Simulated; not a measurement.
# NaSbF5 (defect cell, charge +1): how the settings move a single-point run, part 2 of 2

Question: which choices in the input matter for NaSbF5 (defect cell, charge +1)?

Reference level DFT r2SCAN, plane waves, PAW, scalar-relativistic, no spin polarisation. Earlier steps stand in the parts before.

## Step 5: Changed: starting moments, spin_polarized true

Input file input.yaml:

```yaml
crystal:
  lattice:
    - [-0.025519, 4.164544, 4.147283]
    - [4.152112, -0.014735, 4.1365]
    - [4.1736, 4.175248, -0.036223]
  atoms:
    - { symbol: Sb, position: [0.029723, 0.975833, 0.01737], spin: -0.5 }
    - { symbol: F, position: [0.769726, 0.215357, 0.224578], spin: 2.0 }
    - { symbol: F, position: [0.198091, 0.798312, 0.232273], spin: -1.0 }
    - { symbol: F, position: [0.191053, 0.768242, 0.784405], spin: 0.5 }
    - { symbol: F, position: [0.77724, 0.21265, 0.782558], spin: -1.0 }
    - { symbol: F, position: [0.231839, 0.18047, 0.796218], spin: -0.5 }
    - { symbol: Na, position: [0.498892, 0.525931, 0.495164], spin: 1.0 }
kpoints:
  mp_grid: { grid: [4, 4, 4], shift: [0.0, 0.5, 0.0] }
magnetization:
  spin_polarized: true
scf:
  occupations: { method: gaussian, width: 0.1821 }
hamiltonian:
  pseudopotentials: { kind: paw }
  xc: r2scan
total_charge: 1
basis:
  ecutwfc: 500
output:
  forces: true
  stress: true
  eigenvalues: true
```

The run is started by

```console
> dft run input.yaml --threads 1 --pin off --max-ram 2560MiB --backend cpu --events-out ev --progress --plain --runs-dir out
```

Log (excerpt; [...] marks lines left out):

```text
Warning: RAYON_NUM_THREADS=1 ignored (pool sized by the plan → 1); use --threads N
[...]
Pseudopotentials: kind: paw
Pseudopotential: Sb, paw, valence charge 15, recommended cutoff 500 eV (meta_gga), Sb.paw
Pseudopotential: F, paw, valence charge 7, recommended cutoff 500 eV (meta_gga), F.paw
Pseudopotential: Na, paw, valence charge 9, recommended cutoff 500 eV (meta_gga), Na.paw
Functional definition: r2SCAN
[...]
Crystal: 7 atoms, lattice volume = 145.117 Å³
Basis set: ecut = 500 eV, 3705 PW (Γ), exchange–correlation on 180×180×180 points (64 copies of the dense FFT grid, shifted against one another)
Bands: 40, of which v1, the nominal top of the filled ones, is band 29 counted from 1 (28 counted from 0)
Symmetry: 1 space group operations
Space group: P1 (ITA 1), of the structure as read, at distance tolerance 5.3e-5 Å
Magnetic group: BNS 1.1 (UNI 1), of the structure as read, at distance tolerance 5.3e-5 Å
k-points: 32 of 64 (time reversal used)
[...]
Starting moments: Σ|m| = 6.5 μB on 7 of 7 sites
[...]
WARN: the starting moments were not kept: the SCF closed with an absolute magnetisation of 7.5e-6 μB, where they sum to 6.5 μB in size (7 sites). That is at most 0.1 of that sum. Measured as dr2_m measures the in/out step, that magnetisation stands 1.4e-11 eV from none, at or under the [...]
SCF converged after 19 iterations
Magnetization: 0.0000 μB (29.0000 up, 29.0000 down)
Absolute magnetization: 0.0000 μB (∫|ρ↑−ρ↓|, with the PAW one-centre terms)
Spin contamination: 0.0000 ħ² per cell (⟨S²⟩ above its minimum at these occupations)
[...]
Free energy (F): -12037.596666 eV
[...]
E sigma→0 (E₀):  -12037.596666 eV
Fermi energy:    -0.479770 eV
[...]
--- Forces (eV/Å), atoms counted from 1 ---
  atom   1  Sb    -0.34771912   -17.31407831    -3.45907254
  atom   2  F      0.10687953     0.16281784    -0.63206170
  atom   3  F      0.85305412    14.32443451    -1.38656093
  atom   4  F     -0.13433634     0.69534237    -0.78637605
  atom   5  F      0.09541991     1.98200482    -0.54190493
  atom   6  F     -0.31830475    -0.25935754     7.37777063
  atom   7  Na    -0.25494631     0.40896547    -0.57179391
[...]
--- Stress (GPa, compression-positive) ---
        0.563399       1.575265      -0.806541
        1.575330      20.391039      -0.956742
       -0.806535      -0.956749      15.084598
  P = ⅓ Tr σ = 12.0130 GPa (120.130 kbar)
--- Band table (eV; the first three rows and the last of 64) ---
[...]
```

Run time: 71 s. Hardware: 1 thread of Intel Xeon 6975P-C (Granite Rapids), shared host; peak memory 0.94 GiB.

With the changed spin polarisation the energy stays within 0.5 meV/atom: no moment survives, so both runs end on the same non-magnetic state.

## Step 6: A further run, with the input changed

Input file input.yaml:

```yaml
crystal:
  lattice:
    - [-0.025519, 4.164544, 4.147283]
    - [4.152112, -0.014735, 4.1365]
    - [4.1736, 4.175248, -0.036223]
  atoms:
    - { symbol: Sb, position: [0.029723, 0.975833, 0.01737] }
    - { symbol: F, position: [0.769726, 0.215357, 0.224578] }
    - { symbol: F, position: [0.198091, 0.798312, 0.232273] }
    - { symbol: F, position: [0.191053, 0.768242, 0.784405] }
    - { symbol: F, position: [0.77724, 0.21265, 0.782558] }
    - { symbol: F, position: [0.231839, 0.18047, 0.796218] }
    - { symbol: Na, position: [0.498892, 0.525931, 0.495164] }
kpoints:
  mp_grid: { grid: [4, 4, 4], shift: [0.0, 0.5, 0.0] }
magnetization:
  spin_polarized: false
scf:
  occupations: { method: gaussian, width: 0.1821 }
  max_iter: 50
hamiltonian:
  pseudopotentials: { kind: paw }
  xcs: r2scan
total_charge: 1
basis:
  ecutwfc: 500
output:
  forces: true
  stress: true
  eigenvalues: true
```

The run is started by

```console
> dft run input.yaml --threads 1 --pin off --max-ram 2560MiB --backend cpu --events-out ev --progress --plain --runs-dir out
```

Log:

```text
Error: YAML parse error: error: line 23 column 3: unknown field `xcs`, expected one of xc, dispersion, noncollinear_xc, pseudopotentials, hubbard, deformation_potential_offset, integrals
  --> <input>:23:3
   |
21 | hamiltonian:
22 |   pseudopotentials: { kind: paw }
23 |   xcs: r2scan
   |   ^ unknown field `xcs`, expected one of xc, dispersion, noncollinear_xc, pseudopotentials, hubbard, deformation_potential_offset, integrals
24 | total_charge: 1
25 | basis:
   |
```

Wall time 0.01 s (1 thread of Intel Xeon 6975P-C (Granite Rapids), shared host); peak memory 0.1 GiB.

## Step 7: Diagnosis

The run ended at the input check. It says: «line 23 column 3: unknown field `xcs`, expected one of xc, dispersion, noncollinear_xc, pseudopotentials, hubbard, deformation_potential_offset, ...»

In the input, hamiltonian.xcs is r2scan. The parser met a name that isn't among its keywords: a slip in spelling.

What to do: spell the key as the program lists it.

## Step 8: All runs together

The summary covers parts 1 to 2.

```csv
run,ending,energy change,pressure (GPa),gap (eV),force (eV/Å),cycles,time
reference,converged,0,12.0,3.51,17.66,10,19 s
1: n_extra_bands 1,converged,0.0 meV/atom,12.0,3.51,17.66,11,19 s
"2: n_extra_bands 16, dispersion d3bj",converged,-38.8 meV/atom (offset of the dispersion model),11.7,3.51,17.66,10,22 s
"3: starting moments, spin_polarized true",converged,0.0 meV/atom,12.0,3.51,17.66,19,71 s
"4: xcs r2scan, xc left out",refused,-,-,-,-,-,0.01 s
```

Residual by cycle in the longest SCF loop of each run; runs are numbered as in the table. The quantity is the density residual dr2, in eV.

```csv
cycle,reference,run 1,run 2,run 3
1,3.8,3.81,3.79,11.4
3,0.106,0.143,0.0968,0.314
4,0.0133,0.02,0.0126,0.118
6,3.9e-4,8.5e-4,2.9e-4,0.00268
8,3.1e-6,1.5e-5,1.7e-6,4.4e-4
9,2.3e-7,7.8e-7,1.6e-7,8.4e-5
11,-,3.1e-8,-,3.5e-5
12,-,-,-,2.2e-6
14,-,-,-,3.0e-7
16,-,-,-,2.2e-9
17,-,-,-,5.1e-10
19,-,-,-,9.5e-12
```

**Reading.** Of the converged runs whose energies compare with the reference's, none moves it noticeably. The pressure spans 11.7 to 12.0 GPa over the reference and the converged variants. Of the variants the dearest is «starting moments, spin_polarized true» (71 s), the cheapest «n_extra_bands 1» (19 s), on a shared host. The structure is not at rest: the sound run finds 12 GPa, so these are no properties of the relaxed crystal.  1 of the 4 altered inputs did not end normally.

The reference is no final answer either: the charged cell sits in a uniform background, which enters energy and pressure; the structure is made up and not relaxed.

These are semilocal Kohn-Sham gaps, which aren't the measured quantity. Such gaps usually fall short of the measured ones; spin-orbit coupling, left out here, narrows gaps with Sb, so the two errors partly cancel.
